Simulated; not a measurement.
# LaPb3: the cost of one run

Computed with an electronic-structure code (reference: DFT r2SCAN, plane waves, PAW, scalar-relativistic, no spin polarisation, unless a step's input says otherwise).

1 further run of the same task is left out (it didn't finish).

## 1. Starting point

It takes space group Pm-3m (No. 221, cubic). Conventional cell: a = 4.879 Å, b = 4.879 Å, c = 4.879 Å, α = 90.00°, β = 90.00°, γ = 90.00°. Around Pb (site symmetry 4/mmm) lie 8 Pb at 3.45 Å and 4 La at 3.45 Å. La (site symmetry m-3m) has 12 Pb at 3.45 Å as nearest neighbours.

Coordinates:

```cif
data_structure
_symmetry_space_group_name_H-M 'P 1'
_symmetry_Int_Tables_number 1
_cell_length_a 4.8795
_cell_length_b 4.8795
_cell_length_c 4.8795
_cell_angle_alpha 90.000
_cell_angle_beta 90.000
_cell_angle_gamma 90.000
_cell_volume 116.18
loop_
_atom_site_label
_atom_site_type_symbol
_atom_site_fract_x
_atom_site_fract_y
_atom_site_fract_z
_atom_site_occupancy
Pb1 Pb 0.00000 0.50000 0.50000 1
Pb2 Pb 0.50000 0.00000 0.50000 1
Pb3 Pb 0.50000 0.50000 0.00000 1
La1 La 0.00000 0.00000 0.00000 1
```

## 2. Baseline

Input file input.yaml:

```yaml
crystal:
  lattice:
    - [4.879482, 0.0, 0.0]
    - [0.0, 4.879482, 0.0]
    - [0.0, 0.0, 4.879482]
  atoms:
    - { symbol: Pb, position: [0.0, 0.5, 0.5] }
    - { symbol: Pb, position: [0.5, 0.0, 0.5] }
    - { symbol: Pb, position: [0.5, 0.5, 0.0] }
    - { symbol: La, position: [0.0, 0.0, 0.0] }
  symmetry: { tolerance: 0.0003 }
kpoints:
  mp_grid: { grid: [4, 4, 4], shift: [0, 0, 0] }
magnetization:
  spin_polarized: false
scf:
  occupations: { method: cold, width: 0.2344 }
hamiltonian:
  pseudopotentials: { kind: paw }
  xc: r2scan
basis:
  ecutwfc: 500
output:
  forces: true
  stress: true
  eigenvalues: true
relax:
  max_steps: 40
  cell: {}
```

On the command line:

```bash
dft run input.yaml --threads 1 --pin off --max-ram 2560MiB --backend cpu --events-out ev --progress --plain --runs-dir out
```

Q: Estimate wall time and peak memory on 1 thread of Intel Xeon 6975P-C (Granite Rapids), shared host.

About 18 s, with a peak of 0.73 GiB.
